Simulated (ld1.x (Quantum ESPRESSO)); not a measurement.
# An ultrasoft potential for vanadium, from input to tests

Aim: build the potential from the settings below, then test how well it stands in for the atom: other configurations, scattering, ghost states and the plane-wave cutoff that it needs.

Program: ld1.x (Quantum ESPRESSO) 7.5. Reference atom: PBE, scalar-relativistic, spherical and spin-unpolarised. All values are calculated.

### Step 1. Settings

The settings as typed:

| Property | Result |
| --- | --- |
| element | vanadium (V, Z = 23) |
| type | ultrasoft |
| frozen core | [Ne] |
| valence charge | 13 |
| reference configuration | 3s2 3p6 3d3 4s2 4p0 |
| partial waves | 3s (bound): rcut 1.25, rcutus 1.40 bohr; 4s (bound): rcut 1.25, rcutus 1.40 bohr; 3p (bound): rcut 1.90, rcutus 2.20 bohr; 4p (bound, empty): rcut 1.90, rcutus 2.20 bohr; 3d (bound): rcut 1.45, rcutus 1.90 bohr; 3d channel at 3.2 Ry: rcut 1.45, rcutus 1.90 bohr |
| local potential | all-electron potential smoothed inside 1.25 bohr (lloc = -1) |
| core correction | Bessel-smoothed model core inside 1.05 bohr |
| augmentation charge | PSQ, inside the norm-conserving radii |

### Step 2. Generation

V.in

```
 &input
   title='V', zed=23., rel=1, dft='PBE', iswitch=3,
   config='[Ar] 3d3 4s2 4p0',
   nld=3, rlderiv=2.40, eminld=-7.0, emaxld=5.0, deld=0.02
 /
 &inputp
   pseudotype=3, tm=.true., lloc=-1, rcloc=1.25,
   nlcc=.true., new_core_ps=.true., rcore=1.05,
   which_augfun='PSQ', rmatch_augfun_nc=.true.,
   file_pseudopw='V.UPF', file_wfcaegen='ae.wfc', file_wfcncgen='nc.wfc', file_beta='beta', file_chi='chi', file_wfcusgen='us.wfc'
 /
6
3S  1  0   2.00   0.00  1.25  1.40  0.0
4S  2  0   2.00   0.00  1.25  1.40  0.0
3P  2  1   6.00   0.00  1.90  2.20  0.0
4P  3  1   0.00   0.00  1.90  2.20  0.0
3D  3  2   3.00   0.00  1.45  1.90  0.0
3D  3  2   0.00   3.20  1.45  1.90  0.0
 &test
   configts(1)='3s2 3p6 3d3 4s2 4p0'
 /
```

The run is started by

```
$ ld1.x < V.in > V.out
```

Output in V.out (without the banner and most projector matrices):

```text
     Program LD1 v.7.5
     --------------------------- All-electron run ----------------------------

     V
     scalar relativistic calculation

     atomic number is 23.00
     dft =PBE   lsd =0 sic =0 latt =0  beta=0.20 tr2=1.0E-14
     Exchange-correlation= PBE
                           (   1   4   3   4   0   0   0)
     mesh =1181 r(mesh) = 100.93793 a.u. xmin = -7.00 dx = 0.01250
     1 Ry =  13.60569312 eV, c = 137.03599908

     n l     nl                  e(Ry)          e(Ha)          e(eV)
     1 0     1S 1( 2.00)      -394.2962      -197.1481     -5364.6728
     2 0     2S 1( 2.00)       -44.2933       -22.1466      -602.6404
     2 1     2P 1( 6.00)       -36.9815       -18.4907      -503.1587
     3 0     3S 1( 2.00)        -5.1622        -2.5811       -70.2352
     3 1     3P 1( 6.00)        -3.2370        -1.6185       -44.0412
     3 2     3D 1( 3.00)        -0.3796        -0.1898        -5.1645
     4 0     4S 1( 2.00)        -0.3456        -0.1728        -4.7020
     4 1     4P 1( 0.00)        -0.1061        -0.0531        -1.4439

     final scf error:  5.3E-15 reached in  29 iterations

     Etot =   -1898.012815 Ry,    -949.006408 Ha,  -25823.779905 eV

     Ekin =    1915.596250 Ry,     957.798125 Ha,   26063.014723 eV
     Encl =   -4517.437358 Ry,   -2258.718679 Ha,  -61462.866400 eV
     Eh   =     794.052679 Ry,     397.026339 Ha,   10803.637071 eV
     Exc  =     -90.224385 Ry,     -45.112193 Ha,   -1227.565299 eV

     normalization and overlap integrals

     s(1S/1S) =  1.000000  <r> =   0.0664  <r2> =    0.0059  r(max) =   0.0435
     s(2S/2S) =  1.000000  <r> =   0.3082  <r2> =    0.1123  r(max) =   0.2565
     s(2P/2P) =  1.000000  <r> =   0.2741  <r2> =    0.0926  r(max) =   0.2074
     s(3S/3S) =  1.000000  <r> =   0.9484  <r2> =    1.0380  r(max) =   0.8204
     s(3P/3P) =  1.000000  <r> =   1.0166  <r2> =    1.2187  r(max) =   0.8411
     s(3D/3D) =  1.000000  <r> =   1.4490  <r2> =    2.8547  r(max) =   0.8954
     s(4S/4S) =  1.000000  <r> =   3.3503  <r2> =   12.9900  r(max) =   2.7580
     s(4P/4P) =  1.000000  <r> =   4.7239  <r2> =   26.4989  r(max) =   3.6310

     ------------------------ End of All-electron run ------------------------

     --------------------- Generating US pseudopotential ---------------------

      Generating local potential from pseudized AE potential:
      Matching radius rcloc =   1.2500

      Local pseudo, rcloc= 1.239 Estimated cut-off energy=    16.09 Ry

      Computing core charge for nlcc:

       r > 1.05 : true rho core
      Core charge pseudized with two Bessel functions
      Integrated core pseudo-charge :   0.18
      Wfc-us  3S rcutus= 1.404  Estimated cut-off energy=    26.71 Ry
      Wfc-us  4S rcutus= 1.404  Estimated cut-off energy=    52.43 Ry
      Wfc-us  3P rcutus= 2.202  Estimated cut-off energy=    18.12 Ry
      Wfc-us  4P rcutus= 2.202  Estimated cut-off energy=    13.95 Ry
      Wfc-us  3D rcutus= 1.896  Estimated cut-off energy=    32.21 Ry
      Wfc-us  3D rcutus= 1.896  Estimated cut-off energy=    29.03 Ry

     Q pseudized with Bessel functions
     Expected ecutrho=     229.3437 due to l1=  0   l2=  2

     ------------------- End of pseudopotential generation -------------------

     [... the all-electron block is printed once more ...]


     Computing logarithmic derivative in   2.38876
     Computing logarithmic derivative in   2.38876
     Computing the partial wave expansion
     R is outside the sphere for l=    0 j= 0.00
     R is outside the sphere for l=    0 j= 0.00
     R is outside the sphere for l=    1 j= 0.00
     R is outside the sphere for l=    1 j= 0.00
     R is outside the sphere for l=    2 j= 0.00
     R is outside the sphere for l=    2 j= 0.00

     ---------------------- Testing the pseudopotential ----------------------

     V
     scalar relativistic calculation

     atomic number is 23.00   valence charge is 13.00
     dft =PBE   lsd =0 sic =0 latt =0  beta=0.20 tr2=1.0E-14
     mesh =1181 r(mesh) = 100.93793 xmin = -7.00 dx = 0.01250

     n l     nl             e AE (Ry)        e PS (Ry)    De AE-PS (Ry)
     1 0     3S   1( 2.00)       -5.16220       -5.16217       -0.00002
     2 1     3P   1( 6.00)       -3.23697       -3.23695       -0.00001
     3 2     3D   1( 3.00)       -0.37958       -0.37956       -0.00002
     2 0     4S   1( 2.00)       -0.34559       -0.34557       -0.00001
     3 1     4P   1( 0.00)       -0.10613       -0.10612       -0.00000

     eps = 9.1E-15  iter =  6

     Etot =   -1898.012815 Ry,    -949.006408 Ha,  -25823.779905 eV
     Etotps =  -144.555224 Ry,     -72.277612 Ha,   -1966.774017 eV

     Ekin =      24.614551 Ry,      12.307275 Ha,     334.898026 eV
     Encl =    -314.271411 Ry,    -157.135706 Ha,   -4275.880377 eV
     Ehrt =     117.667590 Ry,      58.833795 Ha,    1600.949120 eV
     Ecxc =     -17.069677 Ry,      -8.534839 Ha,    -232.244790 eV
     (Ecc =      -0.150692 Ry,      -0.075346 Ha,      -2.050271 eV)
     Epseu=      44.503723 Ry,      22.251862 Ha,     605.504004 eV

     ---------------------- End of pseudopotential test ----------------------
```

Run time: 4.3 s. Hardware: 1 thread, shared host. This counts the later configuration tests of the new file too.

Partial waves on a coarse radial grid (AE all-electron, PS pseudo):

```csv
r (bohr),3d AE,3d PS
0.110,0.0493,0.0017
0.220,0.2062,0.0128
0.330,0.3927,0.0412
0.440,0.5555,0.0909
0.550,0.6771,0.1620
0.660,0.7572,0.2503
0.770,0.8003,0.3478
0.880,0.8143,0.4450
0.990,0.8075,0.5318
1.100,0.7866,0.6000
1.210,0.7568,0.6444
1.320,0.7219,0.6636
1.430,0.6843,0.6599
1.540,0.6459,0.6387
1.650,0.6078,0.6068
1.760,0.5707,0.5708
1.870,0.5351,0.5351
1.980,0.5013,0.5013
2.090,0.4693,0.4693
2.200,0.4393,0.4393
2.310,0.4112,0.4112
2.420,0.3849,0.3849
2.530,0.3603,0.3603
2.640,0.3372,0.3372
2.750,0.3156,0.3156
2.860,0.2954,0.2954
```

(Part 1 of 2 ends here.)
